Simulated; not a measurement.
# LiSe (FeSe sheet): how the settings move a single-point run

How sensitive is a single-point run of LiSe (FeSe sheet) to its settings? A reference run comes first, then one run with altered input.

Program: an electronic-structure code. Level of theory: reference: DFT, PBEsol, PAW with the program's default frozen-core files, scalar-relativistic. These are calculated values, not measurements.

### 1 The starting structure

Symmetry: P4/nmm, No. 129, tetragonal system. The conventional cell has a = 3.331 Å, b = 3.331 Å, c = 19.716 Å, α = 90.00°, β = 90.00°, γ = 90.00°. Li (site symmetry -4m2) has 4 Li at 2.36 Å and 4 Se at 2.50 Å as nearest neighbours. Se (site symmetry 4mm) is surrounded by 4 Li at 2.50 Å.

Coordinates:

```
Li Se
1.0
     3.33137    0.00000    0.00000
     0.00000    3.33137    0.00000
     0.00000    0.00000   19.71590
Li Se
2 2
Direct
  0.00000 0.00000 0.50000
  0.50000 0.50000 0.50000
  0.00000 0.50000 0.59424
  0.50000 0.00000 0.40576
```

### 2 Baseline

Contents of input.yaml:

```yaml
crystal:
  lattice:
    - [3.3313666737, 0.0, 0.0]
    - [0.0, 3.3313666737, 0.0]
    - [0.0, 0.0, 19.7159]
  atoms:
    - { symbol: Li, position: [0.0, 0.0, 0.5] }
    - { symbol: Li, position: [0.5, 0.5, 0.5] }
    - { symbol: Se, position: [0.0, 0.5, 0.5942352788] }
    - { symbol: Se, position: [0.5, 0.0, 0.4057647212] }
kpoints:
  mp_grid: { grid: [10, 10, 1] }
  band_path:
    path:
      - [0.0, 0.0, 0.0]
      - [0.0, 0.5, 0.0]
      - [0.5, 0.5, 0.0]
      - [0.0, 0.0, 0.0]
      - [0.0, 0.0, 0.5]
      - [0.0, 0.5, 0.5]
      - [0.5, 0.5, 0.5]
      - [0.0, 0.0, 0.5]
      - [0.0, 0.5, 0.0]
    npoints: 8
scf:
  occupations: { method: fermi_dirac, width: 0.03 }
hamiltonian:
  xc: pbesol
  pseudopotentials: { kind: paw }
output:
  forces: true
  stress: true
  eigenvalues: true
  efg: { contact_densities: true }
  populations: true
  write_density: true
  write_potential: true
  elf: true
  volumetric_format: npy
efield:
  axis: 3
  amplitude: 0
  dipole_correction: true
```

Started as:

```sh
$ dft run input.yaml --threads 2 --pin off --max-ram 5120MiB --backend cpu --events-out ev --progress --plain --runs-dir out
```

Excerpt of the output:

```text
[...]
Basis set: ecut = 420 eV, 4329 PW (Γ), exchange–correlation on 48×48×270 points (8 copies of the dense FFT grid, shifted against one another)
[...]
k-points: 21 of 100
[...]
SCF iter   1: F=—  HF=-11255.924252 eV  |F-HF|=—  |Δ(HF+E_count)|=         —  Δρ=2.37e-3  dr2=2.35e-2  ethr=1.77e-3  p=0.000 e·Å  D=7.31e-14 V/Å  ΔV_dip=-0.00 eV  dr2_dipole=1.54e-7  V_vac-E_F(+/−)=6.10/6.10 eV  ⟨swp⟩=9.7  Hψ=2747  notcnv=0
[...]
preconditioner: auto → LDOS  [insulator: Δε(μ)=0.234 eV  Ē_g=9.031 eV  σ=0.030 eV  W_gap=0.96  n_scr=32 (ndim 8)  ℏωp=9.4 eV  f_vac=0.635  D(μ)=0.22/eV (n_scr^D=2)  ε∞_Penn≈2.1  β→1.0]
SCF iter   2: F=—  HF=-11255.921252 eV  |F-HF|=—  |Δ(HF+E_count)|=   3.00e-3  Δρ=1.41e-3  dr2=2.00e-2  ethr=6.19e-5  p=-0.000 e·Å  D=-1.64e-5 V/Å  ΔV_dip=0.00 eV  dr2_dipole=6.70e-7  V_vac-E_F(+/−)=5.85/5.85 eV  ⟨swp⟩=4.9  Hψ=1378  notcnv=0  defer=2
[...]
SCF iter   6: F=—  HF=-11255.916530 eV  |F-HF|=—  |Δ(HF+E_count)|=   2.14e-5  Δρ=4.66e-6  dr2=4.65e-8  ethr=2.63e-10  p=-0.000 e·Å  D=-1.57e-6 V/Å  ΔV_dip=0.00 eV  dr2_dipole=2.19e-10  V_vac-E_F(+/−)=5.96/5.96 eV  ⟨swp⟩=12.3  Hψ=4134  notcnv=0
SCF iter   7: F=-11255.916531 eV  HF=-11255.916531 eV  |F-HF|=2.26e-9  |Δ(HF+E_count)|=   1.09e-7  Δρ=7.87e-7  dr2=3.75e-9  ethr=1.22e-10  p=0.000 e·Å  D=3.05e-6 V/Å  ΔV_dip=-0.00 eV  dr2_dipole=8.87e-10  V_vac-E_F(+/−)=5.96/5.96 eV  ⟨swp⟩=8.0  Hψ=3181  notcnv
[...]
SCF converged after 7 iterations
Free energy (F): -11255.916531 eV
[...]
E sigma→0 (E₀):  -11255.915935 eV
[...]
Fermi energy:    -2.085220 eV
Dipole field:    D = -0.000035 V/Å  (p = -0.000043 e·Å, saw-weighted, corrected)
[...]
  P = ⅓ Tr σ = -0.0368 GPa (-0.368 kbar)
[...]
```

Run time: 14 s. Hardware: 2 threads of Arm Neoverse V1, shared host; peak memory 0.52 GiB.

### 3 Variant: symmetry.detect false, xc revpbe

input.yaml, as its differences from that of step 2:

```diff
@@ -10,2 +10,3 @@
     - { symbol: Se, position: [0.5, 0.0, 0.4057647212] }
+  symmetry: { detect: false }
 kpoints:
@@ -27,3 +28,3 @@
 hamiltonian:
-  xc: pbesol
+  xc: revpbe
   pseudopotentials: { kind: paw }
@@ -35,6 +36,2 @@
   populations: true
-  write_density: true
-  write_potential: true
-  elf: true
-  volumetric_format: npy
 efield:
```

Started as:

```sh
$ dft run input.yaml --threads 2 --pin off --max-ram 5120MiB --backend cpu --events-out ev --progress --plain --runs-dir out
```

Log, shortened:

```text
[...]
Pseudopotentials: kind: paw
Pseudopotential: Li, paw, valence charge 3, recommended cutoff 420 eV (normal)
Pseudopotential: Se, paw, valence charge 16, recommended cutoff 420 eV (normal)
Functional definition: revPBE
[...]
Crystal: 4 atoms, lattice volume = 218.807 Å³
Basis set: ecut = 420 eV, 4329 PW (Γ), exchange–correlation on 48×48×270 points (8 copies of the dense FFT grid, shifted against one another)
Bands: 23, of which v1, the nominal top of the filled ones, is band 19 counted from 1 (18 counted from 0)
Symmetry: 1 space group operations
k-points: 52 of 100 (time reversal used)
[...]
SCF iter   1: F=—  HF=-11358.878421 eV  |F-HF|=—  |Δ(HF+E_count)|=         —  Δρ=1.83e-3  dr2=1.22e-2  ethr=1.77e-3  p=0.000 e·Å  D=7.31e-14 V/Å  ΔV_dip=-0.00 eV  dr2_dipole=1.05e-7  V_vac-E_F(+/−)=5.95/5.95 eV  ⟨swp⟩=10.9  Hψ=6967  notcnv=0
[...]
SCF iter   6: F=-11358.876569 eV  HF=-11358.876569 eV  |F-HF|=9.27e-9  |Δ(HF+E_count)|=   3.41e-7  Δρ=3.09e-6  dr2=2.87e-8  ethr=2.63e-10  p=0.000 e·Å  D=2.36e-6 V/Å  ΔV_dip=-0.00 eV  dr2_dipole=7.18e-10  V_vac-E_F(+/−)=5.82/5.82 eV  ⟨swp⟩=7.7  Hψ=6856  notcnv=0
[...]
NSCF: frozen V_eff on 65 k-points
[...]
SCF converged after 6 iterations
Free energy (F): -11358.876569 eV
[...]
E sigma→0 (E₀):  -11358.875973 eV
Entropy (-TS):   -0.001191 eV (-0.298 meV/atom)
Fermi energy:    -1.927381 eV
Dipole field:    D = -0.000032 V/Å  (p = -0.000039 e·Å, saw-weighted, corrected)
Work function:   Φ+ = 5.8155 eV   Φ− = 5.8148 eV
Levels:          The Fermi level and band energies are counted from a zero that moves with the ramp; work functions are not
[...]
--- Forces (eV/Å), atoms counted from 1 ---
  atom   1  Li     0.00000072    -0.00000031     0.00002122
  atom   2  Li    -0.00000068     0.00000079     0.00002129
  atom   3  Se     0.00000054    -0.00000027     0.21308021
  atom   4  Se    -0.00000057    -0.00000112    -0.21310294
[...]
--- Stress (GPa, compression-positive) ---
        1.096853       0.000000       0.000001
        0.000000       1.096852       0.000001
        0.000001       0.000001       0.579634
  P = ⅓ Tr σ = 0.9244 GPa (9.244 kbar)
--- PAW observables at the nuclei: V_zz in 10²¹ V/m², potentials from the cell's mean, atoms counted from 1 ---
  atom   1  Li V_zz =    -0.207864   η = 0.0000   by run symmetry: not_imposed
            electrostatic potential = -160.167810 V   contact ρ = 95.184007 e/Å³
  atom   2  Li V_zz =    -0.207864   η = 0.0000   by run symmetry: not_imposed
            electrostatic potential = -160.167810 V   contact ρ = 95.184007 e/Å³
  atom   3  Se V_zz =   -28.478876   η = 0.0000   by run symmetry: not_imposed
            electrostatic potential = -4699.333104 V   contact ρ = 263008.554070 e/Å³
  atom   4  Se V_zz =   -28.479515   η = 0.0000   by run symmetry: not_imposed
            electrostatic potential = -4699.332515 V   contact ρ = 263008.554249 e/Å³
--- Band table (eV; the first three rows and the last of 52) ---
[... band rows left out ...]
[...]
--- Löwdin populations: 4 sites ---
  site symbol       q [e]
     0     Li      2.3992
     1     Li      2.3992
     2     Se     16.4659
     3     Se     16.4659
  spilling = 0.007102 (of n_electrons = 38.000000)
```

Wall time 20 s (2 threads of Arm Neoverse V1, shared host); peak memory 0.57 GiB.

Total energies don't compare across a change of functional; the largest force goes from 0.02 to 0.21 eV/Å.

### 4 Side by side

```csv
run,ending,energy change,gap (eV),force (eV/Å),cycles,time
reference,converged,-,0.00,0.02,7,14 s
"1: symmetry.detect false, xc revpbe",converged,not comparable,0.00,0.21,6,20 s
```

Times don't compare one to one where runs were asked for different outputs or read a saved state (see the inputs); cycles may leave out searches for a lower state.

Residual by cycle in the longest SCF loop of each run; runs are numbered as in the table. The quantity is the density residual dr2, in eV.

```csv
cycle,reference,run 1
1,0.0235,0.0122
2,0.02,0.0152
3,0.00334,0.00212
4,1.5e-4,6.6e-5
5,2.8e-6,1.2e-6
6,4.6e-8,2.9e-8
7,3.7e-9,-
```

A change of functional puts the total energy on another scale; the largest force goes from 0.02 to 0.21 eV/Å.
